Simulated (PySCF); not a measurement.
# trans-Ti(H2O)2Br4: NMR shifts, electronic excitations, spin-spin couplings and core binding energies at several levels of theory

Aim: compute the NMR shifts, electronic excitations, spin-spin couplings and core binding energies of trans-Ti(H2O)2Br4 (`[OH2]->[Ti](<-[OH2])([Br])([Br])([Br])[Br]`) at several levels, and see how far they spread and what each costs.

Programs: PySCF 2.14.0, with density-fitted response routines of our own. Each step states its level of theory. These are calculated values for one molecule in the gas phase, unless marked as measured. Atoms count from 0, in the outputs and in this text.

## Step 1: The starting structure

11 atoms, charge 0, multiplicity 1; geometry from: GFN2-xTB. The atoms were then displaced at random by about 0.03 Å, so the start is not that level's minimum.

Bonds of the start (Å): Ti0–O1 2.40, Ti0–O4 2.44, Ti0–Br7 2.39, Ti0–Br8 2.53, Ti0–Br9 2.47, Ti0–Br10 2.39, O1–H2 1.00, O1–H3 1.06, O4–H5 0.93, O4–H6 0.98.

## Step 2: Optimising the geometry at PBE0-D3(BJ)/def2-SVP

The job: settings as JSON, then the geometry in Å.

```
{"job": {"xc": "PBE0", "basis": "def2-SVP", "d3": "d3bj", "grid": 1, "maxiter": 40, "shake": 0.03, "kind": "geom"}, "charge": 0, "multiplicity": 1}
Ti    -0.036060    -0.011910    -0.000540
O     -0.038650     0.200040     2.386920
H     -0.843670     0.398450     2.942530
H      0.843990     0.023970     2.949910
O      0.073430    -0.277000    -2.428060
H      0.028180    -1.102850    -2.856780
H      0.482610     0.386680    -3.017740
Br     2.256890    -0.493150     0.460420
Br    -2.364700     0.771800     0.582470
Br     0.483090     2.283500    -0.749830
Br    -0.787050    -2.265010    -0.238400
```

Started as:

```sh
OMP_NUM_THREADS=1 python probes_run.py task.json out
```

This one command runs all jobs of the session in turn.

What it wrote:

```text
step   0  E = -11296.18344339  max force = 0.063125
step   1  E = -11296.20368099  max force = 0.018407
step   2  E = -11296.20787896  max force = 0.029297
step   3  E = -11296.21256792  max force = 0.023780
step   4  E = -11296.21203287  max force = 0.015673
step   5  E = -11296.21618242  max force = 0.006610
step   6  E = -11296.21639357  max force = 0.004384
step   7  E = -11296.21642363  max force = 0.008047
step   8  E = -11296.21677411  max force = 0.001929
step   9  E = -11296.21680193  max force = 0.001830
step  10  E = -11296.21680509  max force = 0.001634
step  11  E = -11296.21685808  max force = 0.001406
step  12  E = -11296.21692742  max force = 0.001179
step  13  E = -11296.21698180  max force = 0.001041
step  14  E = -11296.21700862  max force = 0.001079
step  15  E = -11296.21701402  max force = 0.001202
step  16  E = -11296.21701472  max force = 0.001285
step  17  E = -11296.21701577  max force = 0.001322
step  18  E = -11296.21701637  max force = 0.001337
step  19  E = -11296.21701662  max force = 0.001345
step  20  E = -11296.21701674  max force = 0.001346
step  21  E = -11296.21701685  max force = 0.001350
step  22  E = -11296.21701695  max force = 0.001354
step  23  E = -11296.21701705  max force = 0.001355
step  24  E = -11296.21701713  max force = 0.001358
step  25  E = -11296.21701722  max force = 0.001360
step  26  E = -11296.21701730  max force = 0.001363
step  27  E = -11296.21701739  max force = 0.001365
step  28  E = -11296.21701746  max force = 0.001368
step  29  E = -11296.21701756  max force = 0.001370
step  30  E = -11296.21701763  max force = 0.001373
step  31  E = -11296.21701772  max force = 0.001377
step  32  E = -11296.21701781  max force = 0.001378
step  33  E = -11296.21701789  max force = 0.001381
step  34  E = -11296.21701799  max force = 0.001383
step  35  E = -11296.21701807  max force = 0.001386
step  36  E = -11296.21701817  max force = 0.001388
step  37  E = -11296.21701826  max force = 0.001390
step  38  E = -11296.21701835  max force = 0.001394
step  39  E = -11296.21701844  max force = 0.001395
step  40  E = -11296.21701853  max force = 0.001398
optimisation not converged
```

Wall time 53 min (1 thread of Arm Neoverse N1, shared host); peak memory 1.8 GiB.

Relaxation path: (not every step is listed) (the energy doesn't fall at every step)

```tsv
step	energy from step 0 (eV)	largest force component (eV/Å)
0	0.0000	3.2460
1	-0.5507	0.9465
2	-0.6649	1.5065
3	-0.7925	1.2228
4	-0.7780	0.8059
5	-0.8909	0.3399
6	-0.8966	0.2254
7	-0.8974	0.4138
8	-0.9070	0.0992
10	-0.9078	0.0840
12	-0.9111	0.0606
14	-0.9134	0.0555
16	-0.9135	0.0661
18	-0.9136	0.0688
20	-0.9136	0.0692
22	-0.9136	0.0696
24	-0.9136	0.0698
26	-0.9136	0.0701
28	-0.9136	0.0703
30	-0.9136	0.0706
32	-0.9136	0.0709
34	-0.9136	0.0711
35	-0.9136	0.0713
36	-0.9136	0.0714
37	-0.9136	0.0715
38	-0.9136	0.0717
39	-0.9136	0.0717
40	-0.9136	0.0719
```

Distances of close pairs at the start and the end, largest changes first:

```tsv
bond	before (Å)	after (Å)	change (Å)
Ti0–O4	2.444	2.097	-0.347
Ti0–O1	2.397	2.079	-0.318
Ti0–Br8	2.525	2.426	-0.099
O1–H3	1.062	0.966	-0.096
Ti0–Br7	2.388	2.441	+0.053
Ti0–Br10	2.387	2.429	+0.043
Ti0–Br9	2.470	2.428	-0.042
O4–H5	0.932	0.967	+0.036
```

The end geometry stands in the next job.

The optimisation stopped before it met its thresholds, so this geometry is not quite a stationary point, and what follows inherits that.

```tsv
at the end point	value
rotational constants (GHz, main isotopes)	0.450, 0.445, 0.279
dipole moment (D)	0.80
```

## Step 3: Nuclear shieldings: PBE0/pcSseg-1+pcSseg-2

The job: settings as JSON, then the geometry in Å.

```
{"job": {"kind": "nmr", "xc": "PBE0", "basis": {"default": "pcSseg-1", "Ti": "pcSseg-2"}}, "charge": 0, "multiplicity": 1}
Ti    -0.062513     0.004240     0.000904
O      0.194793     0.274034     2.046211
H     -0.528973     0.557295     2.620922
H      1.020506     0.091872     2.513013
O     -0.236117    -0.247350    -2.073976
H     -0.251092    -1.143102    -2.438860
H      0.200963     0.387500    -2.658830
Br     2.275663    -0.663664     0.211851
Br    -2.287453     0.738027     0.632421
Br     0.568809     2.225986    -0.746584
Br    -0.796525    -2.310319    -0.076170
```

With the program's defaults for keys left out, this is: GIAO PBE0/pcSseg-1 Ti:pcSseg-2 NMR shielding, non-relativistic, gas phase.

What it wrote:

```text
coarse grid: 57032 points
cycle   1  E = -11296.3051273650  dE = -4.128e+00  |g| = 1.698e+00  |ddm| = 3.939e+00
cycle   2  E = -11282.0881116679  dE =  1.422e+01  |g| = 9.515e+00  |ddm| = 4.009e+00
cycle   3  E = -11296.4511649951  dE = -1.436e+01  |g| = 9.922e-01  |ddm| = 3.795e+00
cycle   4  E = -11296.3838909689  dE =  6.727e-02  |g| = 1.026e+00  |ddm| = 9.996e-01
cycle   5  E = -11296.5810549788  dE = -1.972e-01  |g| = 1.297e-01  |ddm| = 5.746e-01
cycle   6  E = -11296.5832079276  dE = -2.153e-03  |g| = 6.643e-02  |ddm| = 1.032e-01
cycle   7  E = -11296.5841496495  dE = -9.417e-04  |g| = 3.838e-03  |ddm| = 4.037e-02
cycle   8  E = -11296.5841522326  dE = -2.583e-06  |g| = 1.496e-03  |ddm| = 4.454e-03
final grid: 109456 points
cycle   9  E = -11296.5840360284  dE =  2.580e-06  |g| = 3.890e-03  |ddm| = 4.482e-03
cycle  10  E = -11296.5839863566  dE =  4.967e-05  |g| = 1.554e-02  |ddm| = 1.179e-02
cycle  11  E = -11296.5840389754  dE = -5.262e-05  |g| = 1.468e-03  |ddm| = 9.535e-03
cycle  12  E = -11296.5840393641  dE = -3.887e-07  |g| = 1.118e-04  |ddm| = 1.153e-03
cycle  13  E = -11296.5840393664  dE = -2.323e-09  |g| = 1.614e-05  |ddm| = 1.061e-04
cycle  14  E = -11296.5840393666  dE = -2.001e-10  |g| = 9.998e-06  |ddm| = 3.815e-05
converged SCF energy = -11296.5840393666

GIAO shielding tensors (ppm)
atom      isotropic    diamagn.    paramagn.     s11        s22        s33       span
  0 Ti   -1090.767    1600.799   -2691.566  -1859.506   -710.767   -702.029   1157.477
  1 O      230.382     383.520    -153.138    202.993    221.938    266.213     63.220
  2 H       24.497      28.544      -4.047     17.706     21.121     34.663     16.957
  3 H       24.869      28.451      -3.583     18.522     21.507     34.577     16.055
  4 O      232.890     383.062    -150.172    207.049    218.427    273.195     66.146
  5 H       24.753      28.300      -3.547     18.043     21.220     34.996     16.953
  6 H       24.746      28.302      -3.556     18.016     21.170     35.053     17.037
  7 Br     958.547    3125.009   -2166.462    142.113    362.679   2370.850   2228.737
  8 Br     819.794    3124.736   -2304.942    -64.662    192.418   2331.628   2396.290
  9 Br     893.734    3124.700   -2230.967     81.430    225.443   2374.328   2292.899
 10 Br     872.652    3124.697   -2252.045     27.713    261.884   2328.359   2300.647
```

Wall time 4.4 min (1 thread of Arm Neoverse N1, shared host); peak memory 1.9 GiB.

Shifts follow as δ = σ(reference) − σ, with reference shieldings (ppm) from runs at the same level and on the same kind of geometry: ¹H TMS 31.27, ¹⁷O H2O 334.6, ⁴⁹Ti TiCl4 -940, ⁷⁹Br HBr 2584. The references are single molecules in the gas phase, so shifts against H2O, NH3, PH3, H3PO4 or CFCl3 are not on the usual liquid scales and can be off by tens of ppm. Atoms listed in one row are averaged.

```tsv
atoms	environment	σ (ppm)	δ (ppm)
H2, H3, H5, H6	hydrogen on an oxygen bonded to Ti	24.72	6.55
Ti0	Ti bonded to 4 Br, 2 O	-1091	150
O1, O4	oxygen bonded to Ti, 2 H	231.6	102.9
Br7, Br8, Br9, Br10	bromine bonded to Ti	886	1698
```

Charges from the same density, by scheme (e):

```tsv
atoms	Mulliken	IAO	Hirshfeld	ESP fit
Ti0	1.15	1.17	0.35	-0.08
O1, O4	-0.40	-0.62	-0.18	-0.44
Br7, Br8, Br9, Br10	-0.36	-0.38	-0.19	-0.16
```

Mayer bond orders: Ti0–O1 0.30, Ti0–O4 0.31, Ti0–Br7 0.95, Ti0–Br8 0.95, Ti0–Br9 0.96, Ti0–Br10 0.96.

With diffuse functions Mulliken charges and Mayer bond orders lose their meaning; the other schemes are steadier.

Orbitals, density, ELF and potential are computed afterwards from the orbital file.

Frontier orbitals at PBE0/pcSseg-1+pcSseg-2, with the share of their density that lies nearest to each atom:

```tsv
orbital	energy (eV)	lies on
HOMO	-7.27	4 Br atoms about 25 % each
LUMO	-3.57	Ti0 77 %; Br7, Br8 about 7 % each
```

ELF in a plane through or near 4 of the atoms.

Values, 10 rows by 14 columns:
```
0.00 0.00 0.00 0.00 0.00 0.00 0.00 0.00 0.00 0.00 0.00 0.00 0.00 0.00
0.00 0.00 0.00 0.00 0.02 0.25 0.29 0.10 0.00 0.00 0.00 0.00 0.00 0.00
0.00 0.00 0.00 0.01 0.29 0.63 0.62 0.29 0.02 0.00 0.00 0.00 0.00 0.00
0.00 0.00 0.00 0.01 0.03 0.52 0.61 0.29 0.05 0.03 0.10 0.01 0.00 0.00
0.00 0.00 0.41 0.94 0.78 0.20 0.32 0.75 0.12 0.85 0.82 0.19 0.00 0.00
0.00 0.00 0.04 0.50 0.24 0.75 0.73 0.51 0.12 0.85 0.79 0.18 0.00 0.00
0.00 0.00 0.03 0.51 0.42 0.07 0.16 0.14 0.07 0.07 0.42 0.14 0.00 0.00
0.00 0.00 0.00 0.00 0.00 0.19 0.33 0.24 0.06 0.01 0.00 0.00 0.00 0.00
0.00 0.00 0.00 0.00 0.00 0.12 0.24 0.15 0.02 0.00 0.00 0.00 0.00 0.00
0.00 0.00 0.00 0.00 0.00 0.00 0.00 0.00 0.00 0.00 0.00 0.00 0.00 0.00
```
The map spans 10.5 Å across and 9.2 Å up, centred on the molecule. Atoms in the plane (x, y in Å): Ti0 (0.0, 0.1), O1 (-2.1, -0.1), H2 (-2.7, 0.5), O4 (2.1, 0.1).

log10 of the density (e/Å³) in the same plane.

Ten even steps from ' ' (-4.0) to '@' (1.9):
```
                                                        
                  ..::::::::....                        
              ..::------------::::..                    
            ..::----==========--::::..                  
            ..----====++++++====----::..                
          ..::--====++++++++++====----::::..            
        ..::----====++++++++++==========----::..        
      ..::--==++++==++++++++++++====++++++==--::..      
      ::====********++++**####**++**######++==--::      
      ::==++**######****##@@@@##****%%@@##**====::      
      ::--==**##%%##****##%%%%##****######**==--::      
      ::--==++**####**++**####**++++******++==--::      
      ..::--==++++++====++++++++============--::..      
        ..::--==========++++++++====--------::..        
          ..::::----====++++++====----::::..            
              ..::----==========----::..                
                ..::------====----::..                  
                  ..::::------::::..                    
                      ..........                        
                                                        
```
The map spans 10.5 Å across and 9.2 Å up, centred on the molecule. Atoms in the plane (x, y in Å): Ti0 (0.0, 0.1), O1 (-2.1, -0.1), H2 (-2.7, 0.5), O4 (2.1, 0.1).

On the surface of density 0.002 e/bohr³ the electrostatic potential runs from -0.92 V near Br8 to 3.17 V near H3.

## Step 4: TDDFT and polarisability: wB97X-D/def2-SVPD

Settings changed since step 3:

```diff
@@ -1,2 +1,2 @@
-{"job": {"kind": "nmr", "xc": "PBE0", "basis": {"default": "pcSseg-1", "Ti": "pcSseg-2"}}, "charge": 0, "multiplicity": 1}
+{"job": {"kind": "uv", "xc": "wB97X-D", "basis": "def2-SVPD", "ip": false, "nstates": 15}, "charge": 0, "multiplicity": 1}
 Ti    -0.062513     0.004240     0.000904
```

Level: TDDFT wB97X-D/def2-SVPD, vertical, gas phase, core orbitals frozen in the response.

What it wrote:

```text
coarse grid: 57032 points
cycle   1  E = -11297.5878828374  dE = -3.569e+00  |g| = 1.069e+00  |ddm| = 4.148e+00
cycle   2  E = -11285.7757722011  dE =  1.181e+01  |g| = 7.812e+00  |ddm| = 7.575e+00
cycle   3  E = -11297.7908345452  dE = -1.202e+01  |g| = 9.084e-01  |ddm| = 5.575e+00
cycle   4  E = -11297.9325120119  dE = -1.417e-01  |g| = 3.173e-01  |ddm| = 7.220e-01
cycle   5  E = -11297.9543135869  dE = -2.180e-02  |g| = 9.703e-02  |ddm| = 3.502e-01
cycle   6  E = -11297.9565017447  dE = -2.188e-03  |g| = 1.879e-02  |ddm| = 1.930e-01
cycle   7  E = -11297.9565992656  dE = -9.752e-05  |g| = 6.067e-03  |ddm| = 3.021e-02
cycle   8  E = -11297.9566164644  dE = -1.720e-05  |g| = 1.605e-03  |ddm| = 9.500e-03
cycle   9  E = -11297.9566188170  dE = -2.353e-06  |g| = 7.715e-04  |ddm| = 3.967e-03
final grid: 109456 points
cycle  10  E = -11297.9565219776  dE = -2.828e-06  |g| = 1.510e-03  |ddm| = 1.519e-02
cycle  11  E = -11297.9565206611  dE =  1.317e-06  |g| = 2.933e-03  |ddm| = 6.856e-03
cycle  12  E = -11297.9565227864  dE = -2.125e-06  |g| = 5.978e-04  |ddm| = 4.996e-03
cycle  13  E = -11297.9565229064  dE = -1.199e-07  |g| = 1.832e-04  |ddm| = 8.398e-04
cycle  14  E = -11297.9565229694  dE = -6.305e-08  |g| = 1.020e-04  |ddm| = 8.165e-04
cycle  15  E = -11297.9565229828  dE = -1.334e-08  |g| = 3.670e-05  |ddm| = 3.734e-04
cycle  16  E = -11297.9565229855  dE = -2.703e-09  |g| = 1.705e-05  |ddm| = 2.158e-04
cycle  17  E = -11297.9565229857  dE = -2.292e-10  |g| = 4.482e-06  |ddm| = 5.281e-05
converged SCF energy = -11297.9565229857

Static polarisability (au): isotropic 155.653, principal 117.280 174.426 175.253

Singlet excitations
state   eV       nm        f      main configurations
  1   2.4108    514.3   0.00121   H->L 0.99
  2   2.4396    508.2   0.00117   H->L+1 0.99
  3   2.6727    463.9   0.00323   H->L+2 0.95
  4   2.7550    450.0   0.00006   H-1->L 0.68, H-2->L 0.27
  5   2.7833    445.5   0.00015   H-1->L+1 0.62, H-2->L+1 0.30
  6   2.8227    439.2   0.00116   H-2->L 0.70, H-1->L 0.25
  7   2.8483    435.3   0.00144   H-2->L+1 0.66, H-1->L+1 0.32
  8   2.9329    422.7   0.01476   H-1->L+2 0.88
  9   2.9565    419.4   0.01410   H-2->L+2 0.87
 10   3.3002    375.7   0.00003   H-3->L+2 0.96
 11   3.3986    364.8   0.03182   H-3->L 0.82
 12   3.4293    361.5   0.03308   H-3->L+1 0.82
 13   3.5745    346.9   0.00009   H-5->L 0.53, H-6->L+1 0.21, H-4->L+2 0.09
 14   3.6167    342.8   0.00145   H-5->L+2 0.86
 15   3.6326    341.3   0.00147   H-6->L+2 0.74, H-4->L+2 0.10

Triplet excitations (Tamm-Dancoff, eV): 2.3253 2.3357 2.3589 2.6716
```

Wall time 5.7 min (1 thread of Arm Neoverse N1, shared host); peak memory 1.6 GiB.

The orbitals next to the gap, with their largest atomic shares:

```tsv
orbital	eV	atoms
HOMO−3	-10.00	Br7 24 %, Br9 24 %, Br10 24 %
HOMO−2	-9.59	Br8 25 %, Br10 25 %, Br9 25 %
HOMO−1	-9.57	Br7 25 %, Br8 24 %, Br9 24 %
HOMO	-9.12	Br10 26 %, Br7 26 %, Br8 24 %
LUMO	-2.16	Ti0 78 %, Br8 8 %, Br7 7 %
LUMO+1	-2.13	Ti0 78 %, Br10 8 %, Br9 7 %
LUMO+2	-2.07	Ti0 79 %, Br9 6 %, Br8 5 %
```

With each of the 15 states as a Gaussian band of 0.4 eV half-width at 1/e, the curve within the window shown has maxima at 370 nm (ε 3,100) L/(mol cm). Beyond the last state computed it falls off for lack of states. The curve at chosen wavelengths:

```tsv
nm	ε (L/mol/cm)
315	562
330	1408
345	2372
359	2953
374	3067
389	2823
404	2456
418	2110
433	1760
448	1430
463	1127
477	880
492	660
507	487
522	357
536	266
551	193
566	141
581	102
595	76
610	55
625	40
640	29
654	21
669	15
684	11
```

Leading natural transition orbitals of singlet state 12: the hole lies on Br7, Br8 about 32 % each; Br9, Br10 about 13 % each; the particle on Ti0 79 %; Br9, Br10 about 7 % each.

Leading natural transition orbitals of singlet state 1: the hole lies on Br7, Br8, Br10 about 26 % each; Br9 22 %; the particle on Ti0 78 %; Br7, Br8 about 7 % each.

Further results of this job:

```tsv
property	computed
dipole moment (D)	0.71
polarisability (Å³)	23.07
HOMO–LUMO gap (eV)	6.97
−ε(HOMO) (eV)	9.12
```

## Step 5: Indirect couplings: PBE/pcSseg-1+pcJ-1

Settings changed since step 4:

```diff
@@ -1,2 +1,2 @@
-{"job": {"kind": "uv", "xc": "wB97X-D", "basis": "def2-SVPD", "ip": false, "nstates": 15}, "charge": 0, "multiplicity": 1}
+{"job": {"kind": "j", "xc": "PBE", "basis": "pcJ-1"}, "charge": 0, "multiplicity": 1}
 Ti    -0.062513     0.004240     0.000904
```

Method: PBE/pcJ-1 Br:pcSseg-1 Ti:pcSseg-1 indirect spin-spin coupling, non-relativistic, gas phase.

What it wrote:

```text
coarse grid: 57032 points
cycle   1  E = -11295.9324803563  dE = -4.115e+00  |g| = 1.915e+00  |ddm| = 3.698e+00
cycle   2  E = -11285.7200917542  dE =  1.021e+01  |g| = 8.091e+00  |ddm| = 3.702e+00
cycle   3  E = -11295.5105697476  dE = -9.790e+00  |g| = 1.721e+00  |ddm| = 3.824e+00
cycle   4  E = -11284.6647487570  dE =  1.085e+01  |g| = 8.131e+00  |ddm| = 4.538e+00
cycle   5  E = -11289.0928746550  dE = -4.428e+00  |g| = 6.579e+00  |ddm| = 2.313e+00
cycle   6  E = -11289.8938820015  dE = -8.010e-01  |g| = 6.224e+00  |ddm| = 4.882e-01
cycle   7  E = -11290.0226953187  dE = -1.288e-01  |g| = 6.144e+00  |ddm| = 1.801e+00
cycle   8  E = -11294.2023971326  dE = -4.180e+00  |g| = 3.566e+00  |ddm| = 2.508e+00
cycle   9  E = -11294.4679356562  dE = -2.655e-01  |g| = 3.287e+00  |ddm| = 1.448e+00
cycle  10  E = -11295.7288407001  dE = -1.261e+00  |g| = 1.592e+00  |ddm| = 1.311e+00
cycle  11  E = -11295.9230445122  dE = -1.942e-01  |g| = 1.077e+00  |ddm| = 1.169e+00
cycle  12  E = -11295.9172058690  dE =  5.839e-03  |g| = 1.001e+00  |ddm| = 1.691e+00
cycle  13  E = -11296.1735953360  dE = -2.564e-01  |g| = 1.271e-01  |ddm| = 1.076e+00
cycle  14  E = -11296.1740370084  dE = -4.417e-04  |g| = 8.696e-02  |ddm| = 2.084e-01
cycle  15  E = -11296.1762974715  dE = -2.260e-03  |g| = 3.908e-02  |ddm| = 1.496e-01
cycle  16  E = -11296.1766429760  dE = -3.455e-04  |g| = 1.984e-02  |ddm| = 5.163e-02
cycle  17  E = -11296.1766916346  dE = -4.866e-05  |g| = 1.386e-02  |ddm| = 2.394e-02
cycle  18  E = -11296.1767326226  dE = -4.099e-05  |g| = 2.558e-03  |ddm| = 1.078e-02
cycle  19  E = -11296.1767340992  dE = -1.477e-06  |g| = 9.988e-04  |ddm| = 3.145e-03
final grid: 109456 points
cycle  20  E = -11296.1765827767  dE =  1.020e-05  |g| = 6.944e-03  |ddm| = 5.954e-03
cycle  21  E = -11296.1759867156  dE =  5.961e-04  |g| = 5.272e-02  |ddm| = 3.818e-02
cycle  22  E = -11296.1765929524  dE = -6.062e-04  |g| = 1.246e-03  |ddm| = 3.358e-02
cycle  23  E = -11296.1765934607  dE = -5.083e-07  |g| = 1.968e-04  |ddm| = 1.804e-03
cycle  24  E = -11296.1765934667  dE = -6.017e-09  |g| = 1.060e-04  |ddm| = 1.650e-04
cycle  25  E = -11296.1765934691  dE = -2.368e-09  |g| = 3.413e-05  |ddm| = 8.137e-05
cycle  26  E = -11296.1765934694  dE = -2.692e-10  |g| = 7.075e-06  |ddm| = 2.708e-05
converged SCF energy = -11296.1765934694

Indirect spin-spin couplings (Hz)
  i      j    bonds     total        FC       PSO       DSO        SD
  1 O    2 H    1    -95.178   -86.264    -8.238    -0.677         -
  1 O    3 H    1    -95.197   -86.173    -8.357    -0.666         -
  1 O    5 H    3     -0.330    -0.444    -0.133     0.247         -
  1 O    6 H    3     -0.318    -0.429    -0.133     0.243         -
  2 H    3 H    2      4.277     2.126     7.960    -5.809         -
  2 H    4 O    3     -0.408    -0.526    -0.136     0.254         -
  2 H    5 H    4     -0.571     0.038     1.452    -2.062         -
  2 H    6 H    4     -0.578     0.030     1.450    -2.058         -
  3 H    4 O    3     -0.484    -0.594    -0.142     0.252         -
  3 H    5 H    4     -0.552     0.041     1.301    -1.894         -
  3 H    6 H    4     -0.548     0.044     1.295    -1.887         -
  4 O    5 H    1    -89.010   -79.991    -8.361    -0.659         -
  4 O    6 H    1    -89.085   -80.091    -8.333    -0.661         -
  5 H    6 H    2      2.263     0.101     7.640    -5.478         -
```

Run time: 3.4 min. Hardware: 1 thread of Arm Neoverse N1, shared host; peak memory 1.6 GiB.

Couplings of 1 Hz or more, nine at most for each number of bonds, with means over like pairs (isotopes 1H, 17O):

```tsv
pair	bonds	J (Hz)	Fermi contact (Hz)
O1–H2	1	-92.1	-83.1
H2–H3	2	3.3	1.1
```

The spin-dipole term was not solved, so all couplings lack that part.

The response was solved for the nuclei of H alone, so couplings that need other nuclei can be missing.

Quadrupole couplings from the field gradients of the same density:

```tsv
atom	isotope	eQq/h (MHz)	η
Br7	79Br	145.6	0.63
Br8	79Br	141.7	0.63
Br10	79Br	141.4	0.61
Br9	79Br	140.6	0.54
O1	17O	10.5	0.60
O4	17O	9.932	0.64
```

(Continued in part 2 of 2.)
